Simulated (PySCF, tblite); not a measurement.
# C₄H₁₂AlClSe, a complex of two parts: infrared bands, interaction energy, NMR shifts, core binding energies and electronic excitations, part 3 of 4

tblite 0.8.0 and PySCF 2.14.0. Atoms count from 0, parts from 1. The steps go on from the part before.

### Step 7. Counterpoise and decomposition: B3LYP-D4/def2-SVP

The job: settings as JSON, then the geometry in Å.

```
{"job": {"kind": "inter", "xc": "B3LYP", "basis": "def2-SVP", "disp": "d4"}, "charge": 0, "multiplicity": 1, "parts": [{"atoms": "0-9", "charge": 0, "multiplicity": 1}, {"atoms": "10-18", "charge": 0, "multiplicity": 1}]}
C      0.862007     1.154190     1.546548
Al     0.778684     0.515430    -0.344429
C     -0.204694    -1.123606    -0.932991
Cl     1.206550     1.902215    -1.806716
H      1.865817     1.456144     1.869861
H      0.217550     2.020613     1.729620
H      0.535394     0.377549     2.243528
H     -1.283122    -1.015023    -0.777575
H     -0.082182    -1.375161    -1.992706
H      0.091174    -2.010073    -0.360590
C      4.316161     0.809203    -0.181370
Se     3.218117    -0.796824    -0.219209
C      3.282642    -1.115245    -2.136044
H      5.262966     0.600111    -0.674602
H      3.785711     1.616163    -0.682974
H      4.491391     1.068827     0.859683
H      2.783877    -0.295788    -2.650049
H      4.321777    -1.193759    -2.447702
H      2.764955    -2.050199    -2.334621
```

Method: B3LYP-D4/def2-SVP interaction energy, counterpoise and uncorrected, gas phase.

Log:

```text
part 1, own basis, geometry of the cluster
coarse grid: 9144 points
cycle   1  E = -782.1161720330  dE = -1.112e-02  |g| = 5.483e-01  |ddm| = 2.983e+00
cycle   2  E = -782.0808346822  dE =  3.534e-02  |g| = 6.476e-01  |ddm| = 1.281e+00
cycle   3  E = -782.2005452769  dE = -1.197e-01  |g| = 3.295e-02  |ddm| = 6.957e-01
cycle   4  E = -782.2007993410  dE = -2.541e-04  |g| = 1.503e-02  |ddm| = 6.098e-02
cycle   5  E = -782.2008586905  dE = -5.935e-05  |g| = 2.639e-03  |ddm| = 2.092e-02
cycle   6  E = -782.2008607608  dE = -2.070e-06  |g| = 4.630e-04  |ddm| = 3.895e-03
final grid: 78288 points
cycle   7  E = -782.2939186237  dE = -1.459e-05  |g| = 4.367e-03  |ddm| = 1.416e-02
cycle   8  E = -782.2939150704  dE =  3.553e-06  |g| = 5.628e-03  |ddm| = 9.085e-03
cycle   9  E = -782.2939237230  dE = -8.653e-06  |g| = 1.229e-04  |ddm| = 5.372e-03
cycle  10  E = -782.2939237263  dE = -3.359e-09  |g| = 7.212e-05  |ddm| = 2.741e-04
cycle  11  E = -782.2939237278  dE = -1.471e-09  |g| = 8.362e-06  |ddm| = 1.064e-04
cycle  12  E = -782.2939237278  dE = -2.171e-11  |g| = 2.429e-06  |ddm| = 1.315e-05
converged SCF energy = -782.2939237278

part 2, own basis, geometry of the cluster
coarse grid: 32528 points
cycle   1  E = -2481.0342009215  dE = -8.918e-01  |g| = 2.792e-01  |ddm| = 2.906e+00
cycle   2  E = -2481.0323174244  dE =  1.883e-03  |g| = 2.944e-01  |ddm| = 6.225e-01
cycle   3  E = -2481.0540135563  dE = -2.170e-02  |g| = 4.840e-02  |ddm| = 2.847e-01
cycle   4  E = -2481.0547409004  dE = -7.273e-04  |g| = 1.109e-02  |ddm| = 8.404e-02
cycle   5  E = -2481.0547724014  dE = -3.150e-05  |g| = 3.573e-03  |ddm| = 1.952e-02
cycle   6  E = -2481.0547739330  dE = -1.532e-06  |g| = 3.923e-04  |ddm| = 2.993e-03
final grid: 67728 points
cycle   7  E = -2481.0547668965  dE = -3.175e-08  |g| = 3.238e-04  |ddm| = 1.025e-03
cycle   8  E = -2481.0547668988  dE = -2.371e-09  |g| = 2.987e-04  |ddm| = 5.610e-04
cycle   9  E = -2481.0547669150  dE = -1.615e-08  |g| = 4.580e-05  |ddm| = 2.769e-04
cycle  10  E = -2481.0547669155  dE = -5.498e-10  |g| = 7.494e-06  |ddm| = 4.485e-05
converged SCF energy = -2481.0547669155

part 1, own basis, relaxed alone
coarse grid: 9144 points
cycle   1  E = -782.1177154283  dE =  8.739e-03  |g| = 5.475e-01  |ddm| = 2.989e+00
cycle   2  E = -782.0850723603  dE =  3.264e-02  |g| = 6.395e-01  |ddm| = 1.260e+00
cycle   3  E = -782.2008923244  dE = -1.158e-01  |g| = 3.365e-02  |ddm| = 6.805e-01
cycle   4  E = -782.2011588920  dE = -2.666e-04  |g| = 1.467e-02  |ddm| = 6.208e-02
cycle   5  E = -782.2012151707  dE = -5.628e-05  |g| = 2.484e-03  |ddm| = 2.041e-02
cycle   6  E = -782.2012169660  dE = -1.795e-06  |g| = 4.552e-04  |ddm| = 3.653e-03
final grid: 78288 points
cycle   7  E = -782.2956073176  dE = -1.424e-05  |g| = 4.418e-03  |ddm| = 1.396e-02
cycle   8  E = -782.2956038519  dE =  3.466e-06  |g| = 5.637e-03  |ddm| = 9.357e-03
cycle   9  E = -782.2956125189  dE = -8.667e-06  |g| = 1.339e-04  |ddm| = 5.484e-03
cycle  10  E = -782.2956125237  dE = -4.829e-09  |g| = 5.053e-05  |ddm| = 2.333e-04
cycle  11  E = -782.2956125244  dE = -7.299e-10  |g| = 1.362e-05  |ddm| = 7.713e-05
converged SCF energy = -782.2956125244

part 2, own basis, relaxed alone
coarse grid: 32528 points
cycle   1  E = -2481.0347009780  dE = -9.026e-01  |g| = 2.786e-01  |ddm| = 2.901e+00
cycle   2  E = -2481.0325107146  dE =  2.190e-03  |g| = 2.955e-01  |ddm| = 6.160e-01
cycle   3  E = -2481.0543263531  dE = -2.182e-02  |g| = 4.909e-02  |ddm| = 2.851e-01
cycle   4  E = -2481.0550790200  dE = -7.527e-04  |g| = 1.126e-02  |ddm| = 8.537e-02
cycle   5  E = -2481.0551114853  dE = -3.247e-05  |g| = 3.589e-03  |ddm| = 1.969e-02
cycle   6  E = -2481.0551130374  dE = -1.552e-06  |g| = 3.906e-04  |ddm| = 2.974e-03
final grid: 67728 points
cycle   7  E = -2481.0550969489  dE = -2.032e-08  |g| = 3.242e-04  |ddm| = 8.197e-04
cycle   8  E = -2481.0550969504  dE = -1.495e-09  |g| = 3.032e-04  |ddm| = 5.513e-04
cycle   9  E = -2481.0550969662  dE = -1.579e-08  |g| = 4.309e-05  |ddm| = 2.713e-04
cycle  10  E = -2481.0550969666  dE = -4.516e-10  |g| = 7.098e-06  |ddm| = 4.170e-05
converged SCF energy = -2481.0550969666

cluster
final grid: 146008 points
cycle   1  E = -3263.3688798213  dE = -3.036e-02  |g| = 1.030e-01  |ddm| = 9.957e-01
cycle   2  E = -3263.3691508867  dE = -2.711e-04  |g| = 1.030e-01  |ddm| = 3.612e-01
cycle   3  E = -3263.3725808506  dE = -3.430e-03  |g| = 8.997e-03  |ddm| = 1.720e-01
cycle   4  E = -3263.3726002577  dE = -1.941e-05  |g| = 4.178e-03  |ddm| = 1.594e-02
cycle   5  E = -3263.3726049339  dE = -4.676e-06  |g| = 1.405e-03  |ddm| = 6.468e-03
cycle   6  E = -3263.3726054425  dE = -5.086e-07  |g| = 2.679e-04  |ddm| = 1.717e-03
cycle   7  E = -3263.3726054604  dE = -1.791e-08  |g| = 6.974e-05  |ddm| = 4.202e-04
cycle   8  E = -3263.3726054616  dE = -1.252e-09  |g| = 2.015e-05  |ddm| = 9.677e-05
cycle   9  E = -3263.3726054617  dE = -1.087e-10  |g| = 5.736e-06  |ddm| = 2.512e-05
converged SCF energy = -3263.3726054617

part 1 in the basis of the cluster
final grid: 146008 points
cycle   1  E = -782.2974707004  dE = -3.551e-03  |g| = 8.880e-03  |ddm| = 4.528e-01
cycle   2  E = -782.2974853587  dE = -1.466e-05  |g| = 7.658e-03  |ddm| = 3.352e-02
cycle   3  E = -782.2975013642  dE = -1.601e-05  |g| = 1.149e-03  |ddm| = 1.264e-02
cycle   4  E = -782.2975017190  dE = -3.548e-07  |g| = 4.691e-04  |ddm| = 2.409e-03
cycle   5  E = -782.2975017816  dE = -6.255e-08  |g| = 8.538e-05  |ddm| = 6.372e-04
cycle   6  E = -782.2975017835  dE = -1.875e-09  |g| = 1.944e-05  |ddm| = 1.052e-04
cycle   7  E = -782.2975017836  dE = -1.112e-10  |g| = 2.000e-06  |ddm| = 2.322e-05
converged SCF energy = -782.2975017836

part 2 in the basis of the cluster
final grid: 146008 points
cycle   1  E = -2481.0570410553  dE = -2.284e-03  |g| = 7.028e-03  |ddm| = 3.007e-01
cycle   2  E = -2481.0570658457  dE = -2.479e-05  |g| = 5.780e-03  |ddm| = 3.350e-02
cycle   3  E = -2481.0570726920  dE = -6.846e-06  |g| = 1.276e-03  |ddm| = 9.317e-03
cycle   4  E = -2481.0570729390  dE = -2.469e-07  |g| = 4.517e-04  |ddm| = 2.066e-03
cycle   5  E = -2481.0570729925  dE = -5.354e-08  |g| = 1.424e-04  |ddm| = 6.028e-04
cycle   6  E = -2481.0570729986  dE = -6.040e-09  |g| = 1.326e-05  |ddm| = 2.034e-04
cycle   7  E = -2481.0570729986  dE = -5.821e-11  |g| = 3.111e-06  |ddm| = 2.690e-05
converged SCF energy = -2481.0570729986

Interaction energy (kcal/mol)
  counterpoise      -19.218
  uncorrected       -22.920
  dispersion part    -7.904
  deformation         1.286
  binding           -17.932

Decomposition of the uncorrected value (kcal/mol)
  electrostatic     -28.471
  Pauli              34.847
  orbital           -21.392
  dispersion         -7.904

Charge of each part in the cluster: -0.103 0.103
```

Wall time 47 s (1 thread of Arm Neoverse V1, shared host); peak memory 0.64 GiB.

Counterpoise interaction energy: -19.22 kcal/mol.

### Step 8. TDDFT and polarisability: KT2/cc-pVDZ

The job, as its differences from that of step 7:

```diff
@@ -1,2 +1,2 @@
-{"job": {"kind": "inter", "xc": "B3LYP", "basis": "def2-SVP", "disp": "d4"}, "charge": 0, "multiplicity": 1, "parts": [{"atoms": "0-9", "charge": 0, "multiplicity": 1}, {"atoms": "10-18", "charge": 0, "multiplicity": 1}]}
+{"job": {"kind": "uv", "xc": "KT2", "basis": "cc-pVDZ", "nstates": 3, "ntriplets": 2, "tda": true}, "charge": 0, "multiplicity": 1, "parts": [{"atoms": "0-9", "charge": 0, "multiplicity": 1}, {"atoms": "10-18", "charge": 0, "multiplicity": 1}]}
 C      0.862007     1.154190     1.546548
```

Level: TDA KT2/cc-pVDZ, vertical, gas phase, core orbitals frozen in the response.

Log:

```text
coarse grid: 70384 points
cycle   1  E = -3281.5118176145  dE = -6.479e-01  |g| = 7.235e-01  |ddm| = 7.980e+00
cycle   2  E = -3281.3365046727  dE =  1.753e-01  |g| = 1.045e+00  |ddm| = 3.562e+00
cycle   3  E = -3281.6623568630  dE = -3.259e-01  |g| = 9.404e-02  |ddm| = 2.036e+00
cycle   4  E = -3281.6649984928  dE = -2.642e-03  |g| = 2.560e-02  |ddm| = 2.882e-01
cycle   5  E = -3281.6651708104  dE = -1.723e-04  |g| = 1.067e-02  |ddm| = 7.174e-02
cycle   6  E = -3281.6652016506  dE = -3.084e-05  |g| = 2.416e-03  |ddm| = 2.240e-02
cycle   7  E = -3281.6652032766  dE = -1.626e-06  |g| = 6.121e-04  |ddm| = 5.386e-03
final grid: 146008 points
cycle   8  E = -3281.6651990323  dE =  9.821e-08  |g| = 1.055e-03  |ddm| = 5.915e-03
cycle   9  E = -3281.6651983387  dE =  6.936e-07  |g| = 1.829e-03  |ddm| = 6.375e-03
cycle  10  E = -3281.6651993864  dE = -1.048e-06  |g| = 1.242e-04  |ddm| = 3.890e-03
cycle  11  E = -3281.6651993909  dE = -4.544e-09  |g| = 2.517e-05  |ddm| = 2.955e-04
cycle  12  E = -3281.6651993911  dE = -1.864e-10  |g| = 3.916e-06  |ddm| = 5.172e-05
converged SCF energy = -3281.6651993911

Static polarisability (au): isotropic 106.384, principal 95.175 111.100 112.877

Singlet excitations
state   eV       nm        f      main configurations
  1   5.0125    247.4   0.00941   H->L 0.99
  2   5.2169    237.7   0.00077   H-1->L 0.98
  3   5.6704    218.7   0.00008   H->L+1 0.99

Triplet excitations (Tamm-Dancoff, eV): 4.8110 4.9550

== part 1 alone, relaxed ==
coarse grid: 9144 points
cycle   1  E = -789.4280721586  dE =  8.411e-02  |g| = 6.219e-01  |ddm| = 5.913e+00
cycle   2  E = -789.3125031528  dE =  1.156e-01  |g| = 8.714e-01  |ddm| = 3.080e+00
cycle   3  E = -789.5415962358  dE = -2.291e-01  |g| = 5.021e-02  |ddm| = 1.782e+00
cycle   4  E = -789.5422944747  dE = -6.982e-04  |g| = 1.740e-02  |ddm| = 1.609e-01
cycle   5  E = -789.5423781483  dE = -8.367e-05  |g| = 6.036e-03  |ddm| = 5.208e-02
cycle   6  E = -789.5423902565  dE = -1.211e-05  |g| = 6.476e-04  |ddm| = 1.858e-02
cycle   7  E = -789.5423903821  dE = -1.256e-07  |g| = 1.758e-04  |ddm| = 2.910e-03
final grid: 78288 points
cycle   8  E = -789.5652097057  dE = -1.881e-05  |g| = 1.009e-02  |ddm| = 5.833e-02
cycle   9  E = -789.5651658560  dE =  4.385e-05  |g| = 1.550e-02  |ddm| = 5.506e-02
cycle  10  E = -789.5652390671  dE = -7.321e-05  |g| = 9.364e-04  |ddm| = 3.364e-02
cycle  11  E = -789.5652393324  dE = -2.653e-07  |g| = 1.287e-04  |ddm| = 3.084e-03
cycle  12  E = -789.5652393382  dE = -5.800e-09  |g| = 1.522e-05  |ddm| = 3.494e-04
cycle  13  E = -789.5652393383  dE = -7.867e-11  |g| = 4.480e-06  |ddm| = 4.238e-05
converged SCF energy = -789.5652393383

Static polarisability (au): isotropic 57.051, principal 44.329 63.035 63.789

Singlet excitations
state   eV       nm        f      main configurations
  1   5.1140    242.4   0.00002   H->L 1.00
  2   6.4894    191.1   0.00008   H-2->L 0.91, H-3->L 0.09
  3   6.6271    187.1   0.11039   H-1->L 0.57, H->L+1 0.38

Triplet excitations (Tamm-Dancoff, eV): 4.8505 5.6814

== part 2 alone, relaxed ==
coarse grid: 32528 points
cycle   1  E = -2492.0217134405  dE = -8.367e-01  |g| = 3.608e-01  |ddm| = 5.296e+00
cycle   2  E = -2491.9846669859  dE =  3.705e-02  |g| = 5.171e-01  |ddm| = 1.849e+00
cycle   3  E = -2492.0594563682  dE = -7.479e-02  |g| = 7.150e-02  |ddm| = 9.348e-01
cycle   4  E = -2492.0611442578  dE = -1.688e-03  |g| = 1.285e-02  |ddm| = 1.999e-01
cycle   5  E = -2492.0611922380  dE = -4.798e-05  |g| = 3.363e-03  |ddm| = 3.427e-02
cycle   6  E = -2492.0611956319  dE = -3.394e-06  |g| = 5.063e-04  |ddm| = 7.665e-03
final grid: 67728 points
cycle   7  E = -2492.0611833265  dE = -1.921e-08  |g| = 4.712e-04  |ddm| = 2.253e-03
cycle   8  E = -2492.0611833169  dE =  9.616e-09  |g| = 5.128e-04  |ddm| = 2.120e-03
cycle   9  E = -2492.0611833878  dE = -7.090e-08  |g| = 1.045e-04  |ddm| = 1.202e-03
cycle  10  E = -2492.0611833913  dE = -3.521e-09  |g| = 8.920e-06  |ddm| = 1.824e-04
cycle  11  E = -2492.0611833913  dE = -7.731e-12  |g| = 1.445e-06  |ddm| = 1.624e-05
converged SCF energy = -2492.0611833913

Static polarisability (au): isotropic 44.616, principal 32.512 45.174 56.163

Singlet excitations
state   eV       nm        f      main configurations
  1   4.7497    261.0   0.00000   H->L 1.00
  2   5.6589    219.1   0.00003   H->L+1 0.67, H->L+2 0.33
  3   6.1891    200.3   0.00072   H->L+2 0.67, H->L+1 0.32

Triplet excitations (Tamm-Dancoff, eV): 4.1854 5.0319
```

Wall time 54 s (1 thread of Arm Neoverse V1, shared host); peak memory 0.83 GiB.

Frontier orbitals and where they lie:

| orbital | eV | atoms |
| --- | --- | --- |
| HOMO−3 | -7.48 | Cl3 79 %, Al1 8 %, C0 6 % |
| HOMO−2 | -7.32 | Cl3 26 %, Se11 17 %, C0 17 % |
| HOMO−1 | -6.03 | Se11 61 %, C0 10 %, Al1 8 % |
| HOMO | -5.98 | C2 35 %, C0 31 %, Al1 13 % |
| LUMO | -1.00 | Se11 53 %, C10 14 %, C12 14 % |
| LUMO+1 | -0.33 | Se11 39 %, Al1 18 %, C10 14 % |
| LUMO+2 | -0.01 | Al1 58 %, H4 5 %, C0 4 % |

With each of the 3 states as a Gaussian band of 0.4 eV half-width at 1/e, the curve within the window shown has maxima at 247 nm (ε 410) L/(mol cm). Beyond the last state computed it falls off for lack of states. The curve at chosen wavelengths:

(nm, ε (L/mol/cm)): (208, 4), (211, 8), (214, 14), (217, 26), (220, 45), (223, 73), (226, 111), (228, 143), (231, 196), (234, 253), (237, 309), (240, 356), (243, 389), (246, 405), (249, 402), (252, 382), (255, 349), (258, 307), (261, 261), (263, 230), (266, 185), (269, 145), (272, 110), (275, 82), (278, 60), (281, 42)

Further results of this job:

| property | computed |
| --- | --- |
| dipole moment (D) | 3.33 |
| polarisability (Å³) | 15.76 |
| HOMO–LUMO gap (eV) | 4.98 |
| −ε(HOMO) (eV) | 5.98 |

What binding changes (parts relaxed alone, same level, their own basis):

| part | S1 alone (eV) | f | α alone (Å³) |
| --- | --- | --- | --- |
| 1 | 5.11 | 0.000 | 8.45 |
| 2 | 4.75 | 0.000 | 6.61 |

### Step 9. NMR shieldings: wB97X-D/pcSseg-0

The job, as its differences from that of step 8:

```diff
@@ -1,2 +1,2 @@
-{"job": {"kind": "uv", "xc": "KT2", "basis": "cc-pVDZ", "nstates": 3, "ntriplets": 2, "tda": true}, "charge": 0, "multiplicity": 1, "parts": [{"atoms": "0-9", "charge": 0, "multiplicity": 1}, {"atoms": "10-18", "charge": 0, "multiplicity": 1}]}
+{"job": {"kind": "nmr", "xc": "wB97X-D", "basis": "pcSseg-0", "pop": true, "scf": {"damp": 0.9, "max_cycle": 74}}, "charge": 0, "multiplicity": 1, "parts": [{"atoms": "0-9", "charge": 0, "multiplicity": 1}, {"atoms": "10-18", "charge": 0, "multiplicity": 1}]}
 C      0.862007     1.154190     1.546548
```

Level: GIAO wB97X-D/pcSseg-0 NMR shielding, non-relativistic, gas phase.

Log:

```text
damping 0.90 in the first 6 cycles
final grid: 146008 points
cycle   1  E = -3260.0532401460  dE = -1.309e+00  |g| = 4.227e-01  |ddm| = 4.077e+00
cycle   2  E = -3260.0671226878  dE = -1.388e-02  |g| = 3.553e-01  |ddm| = 1.054e-01
cycle   3  E = -3260.0767549741  dE = -9.632e-03  |g| = 3.008e-01  |ddm| = 9.009e-02
cycle   4  E = -3260.0835609004  dE = -6.806e-03  |g| = 2.564e-01  |ddm| = 7.776e-02
cycle   5  E = -3260.0884505380  dE = -4.890e-03  |g| = 2.200e-01  |ddm| = 6.761e-02
cycle   6  E = -3260.1005053182  dE = -1.205e-02  |g| = 1.176e-01  |ddm| = 5.882e-01
cycle   7  E = -3260.1022331406  dE = -1.728e-03  |g| = 8.595e-02  |ddm| = 2.262e-01
cycle   8  E = -3260.1039589391  dE = -1.726e-03  |g| = 6.375e-03  |ddm| = 8.618e-02
cycle   9  E = -3260.1039713375  dE = -1.240e-05  |g| = 2.415e-03  |ddm| = 1.312e-02
cycle  10  E = -3260.1039736214  dE = -2.284e-06  |g| = 2.935e-04  |ddm| = 6.953e-03
cycle  11  E = -3260.1039736686  dE = -4.713e-08  |g| = 1.210e-04  |ddm| = 1.098e-03
cycle  12  E = -3260.1039736739  dE = -5.285e-09  |g| = 3.988e-05  |ddm| = 2.768e-04
cycle  13  E = -3260.1039736747  dE = -8.531e-10  |g| = 6.639e-06  |ddm| = 1.538e-04
converged SCF energy = -3260.1039736747

GIAO shielding tensors (ppm)
atom      isotropic    diamagn.    paramagn.     s11        s22        s33       span
  0 C      200.520     256.960     -56.441    197.105    199.315    205.140      8.034
  1 Al     347.694     793.129    -445.436    309.833    324.040    409.208     99.375
  2 C      199.886     257.274     -57.389    193.949    201.432    204.276     10.326
  3 Cl    1019.796    1148.442    -128.647    958.850   1016.673   1083.864    125.014
  4 H       33.713      32.441       1.272     28.130     34.214     38.795     10.666
  5 H       33.472      31.326       2.146     28.677     29.967     41.773     13.095
  6 H       33.623      32.129       1.494     29.338     30.746     40.786     11.449
  7 H       33.434      31.916       1.518     28.713     29.725     41.863     13.149
  8 H       33.578      32.179       1.398     29.052     32.407     39.274     10.222
  9 H       33.748      32.620       1.127     28.839     32.764     39.641     10.803
 10 C      181.228     258.302     -77.074    161.069    180.024    202.591     41.521
 11 Se    1952.222    2995.940   -1043.718   1640.522   1898.229   2317.914    677.392
 12 C      181.015     258.232     -77.217    161.205    180.043    201.796     40.591
 13 H       31.870      32.487      -0.617     25.470     28.747     41.393     15.923
 14 H       30.880      29.567       1.313     23.681     32.323     36.636     12.955
 15 H       31.958      30.903       1.055     26.196     28.246     41.432     15.236
 16 H       30.928      30.064       0.864     23.983     32.237     36.564     12.581
 17 H       31.841      32.992      -1.151     25.359     28.710     41.453     16.094
 18 H       31.984      30.698       1.287     26.172     28.686     41.095     14.923

== part 1 alone, relaxed ==
damping 0.90 in the first 6 cycles
final grid: 78288 points
cycle   1  E = -781.5109099330  dE = -4.341e-02  |g| = 3.589e-01  |ddm| = 2.829e+00
cycle   2  E = -781.5213788922  dE = -1.047e-02  |g| = 3.014e-01  |ddm| = 8.007e-02
cycle   3  E = -781.5288092938  dE = -7.430e-03  |g| = 2.543e-01  |ddm| = 6.900e-02
cycle   4  E = -781.5341435854  dE = -5.334e-03  |g| = 2.156e-01  |ddm| = 5.968e-02
cycle   5  E = -781.5380133352  dE = -3.870e-03  |g| = 1.837e-01  |ddm| = 5.177e-02
cycle   6  E = -781.5470492673  dE = -9.036e-03  |g| = 1.071e-01  |ddm| = 4.637e-01
cycle   7  E = -781.5486516157  dE = -1.602e-03  |g| = 7.540e-02  |ddm| = 2.196e-01
cycle   8  E = -781.5499525880  dE = -1.301e-03  |g| = 5.023e-03  |ddm| = 7.725e-02
cycle   9  E = -781.5499610565  dE = -8.468e-06  |g| = 2.076e-03  |ddm| = 9.048e-03
cycle  10  E = -781.5499627652  dE = -1.709e-06  |g| = 2.358e-04  |ddm| = 5.365e-03
cycle  11  E = -781.5499627910  dE = -2.578e-08  |g| = 4.066e-05  |ddm| = 7.584e-04
cycle  12  E = -781.5499627922  dE = -1.272e-09  |g| = 5.768e-06  |ddm| = 2.124e-04
cycle  13  E = -781.5499627923  dE = -4.104e-11  |g| = 1.605e-06  |ddm| = 2.884e-05
converged SCF energy = -781.5499627923

GIAO shielding tensors (ppm)
atom      isotropic    diamagn.    paramagn.     s11        s22        s33       span
  0 C      198.160     257.308     -59.148    191.914    196.983    205.583     13.668
  1 Al     265.705     794.663    -528.959    164.408    300.993    331.713    167.306
  2 C      197.986     257.312     -59.326    191.680    196.036    206.242     14.562
  3 Cl     903.967    1148.562    -244.594    727.909    944.505   1039.487    311.578
  4 H       33.211      30.652       2.560     29.070     30.315     40.250     11.179
  5 H       33.225      30.612       2.614     28.898     30.588     40.190     11.292
  6 H       33.277      31.301       1.975     28.964     30.784     40.082     11.118
  7 H       33.206      30.731       2.474     29.221     30.136     40.260     11.039
  8 H       33.230      30.567       2.663     28.761     30.817     40.112     11.350
  9 H       33.254      31.260       1.993     28.992     30.689     40.080     11.087

== part 2 alone, relaxed ==
damping 0.90 in the first 6 cycles
final grid: 67728 points
cycle   1  E = -2478.5149489732  dE = -1.456e+00  |g| = 1.947e-01  |ddm| = 2.764e+00
cycle   2  E = -2478.5179408599  dE = -2.992e-03  |g| = 1.710e-01  |ddm| = 6.482e-02
cycle   3  E = -2478.5200775978  dE = -2.137e-03  |g| = 1.511e-01  |ddm| = 5.559e-02
cycle   4  E = -2478.5216377459  dE = -1.560e-03  |g| = 1.342e-01  |ddm| = 4.813e-02
cycle   5  E = -2478.5227992017  dE = -1.161e-03  |g| = 1.196e-01  |ddm| = 4.200e-02
cycle   6  E = -2478.5266237888  dE = -3.825e-03  |g| = 3.729e-02  |ddm| = 3.596e-01
cycle   7  E = -2478.5268260010  dE = -2.022e-04  |g| = 2.752e-02  |ddm| = 8.806e-02
cycle   8  E = -2478.5270243708  dE = -1.984e-04  |g| = 3.526e-03  |ddm| = 3.511e-02
cycle   9  E = -2478.5270276990  dE = -3.328e-06  |g| = 8.922e-04  |ddm| = 6.145e-03
cycle  10  E = -2478.5270279460  dE = -2.470e-07  |g| = 2.059e-04  |ddm| = 1.841e-03
cycle  11  E = -2478.5270279646  dE = -1.857e-08  |g| = 1.945e-05  |ddm| = 6.132e-04
cycle  12  E = -2478.5270279649  dE = -3.424e-10  |g| = 2.009e-06  |ddm| = 1.063e-04
converged SCF energy = -2478.5270279649

GIAO shielding tensors (ppm)
atom      isotropic    diamagn.    paramagn.     s11        s22        s33       span
  0 C      182.824     255.679     -72.855    164.263    185.083    199.127     34.864
  1 Se    1823.566    2987.284   -1163.718   1591.571   1603.095   2276.032    684.461
  2 C      182.847     255.697     -72.851    164.228    185.177    199.134     34.906
  3 H       31.878      30.838       1.041     26.231     29.467     39.938     13.707
  4 H       31.882      30.846       1.036     26.215     29.483     39.948     13.733
  5 H       32.309      30.956       1.353     26.535     28.784     41.608     15.074
  6 H       31.879      30.845       1.034     26.225     29.470     39.943     13.718
  7 H       31.886      30.854       1.032     26.213     29.492     39.953     13.739
  8 H       32.310      30.957       1.353     26.543     28.782     41.605     15.062
```

Run time: 33 s. Hardware: 1 thread of Arm Neoverse V1, shared host; peak memory 0.84 GiB.

Despite heavy damping, the SCF converged in each of its 3 runs, the longest in 13 cycles.

In short: δ C12 15.8, C10 15.6, C2 -3.0, C0 -3.7, H14 2.51, H16 2.46 ppm.

(Part 3 of 4 ends here.)
